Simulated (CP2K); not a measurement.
NiMoIrPdW:

```
Ni Mo Pd Ir W
1.0
     2.74701    0.00000    0.00000
     1.25532    2.44341    0.00000
    -1.84681   -1.12747   10.93218
Ni Mo Pd Ir W
1 1 1 1 1
Direct
  0.49838 0.49838 0.29525
  0.31773 0.31773 0.91207
  0.24733 0.24733 0.49061
  0.74982 0.74982 0.10802
  0.68673 0.68673 0.69406
```

The cell was built by a generator and needn't be a form met in nature.

Base run:

```yaml
Program: CP2K 2026.2
Functional: PBEsol
Potentials_or_basis: GTH_POTENTIALS Ni GTH-PBE-q18, Pd GTH-PBE-q18, Ir GTH-PBE-q17, W GTH-PBE-q14; POTENTIAL_UZH Mo GTH-PBE-q14; TZVP-MOLOPT-SR-GTH, TZVP-MOLOPT-PBE-GTH basis
Density_cutoff: 13606 eV
k_mesh: 11 × 11 × 3
Occupations: fermi-dirac, width 0.05 eV
Spin: collinear spin, ferromagnetic start
Starting_moments: "[1.0, 1.0, 0.0, 0.6, 0.0] μB"
```

Its results: pressure -8.6 GPa.

Question: The run is repeated on the same cell with these changes: functional from PBEsol to RPBE. What comes out?

Answer: Pressure 3.6 GPa.

RPBE binds less tightly than PBEsol, so the same cell stands under more pressure.

Caveats: the potentials were made for another functional, which shifts forces and pressure; the basis of atomic orbitals isn't converged, which shifts pressures, moduli and gaps.

Wall time of the runs with 5 atoms in the input: PBEsol band structure, 11 min; RPBE band structure, 13 min. They ran on 6 threads of Arm Neoverse V1. Launch command: `OMP_NUM_THREADS=6 cp2k.psmp -i nimoirpdw_bands.inp -o nimoirpdw_bands.out`. The times give a sense of scale, and aren't a controlled comparison. The hosts were shared, so the times are rough.
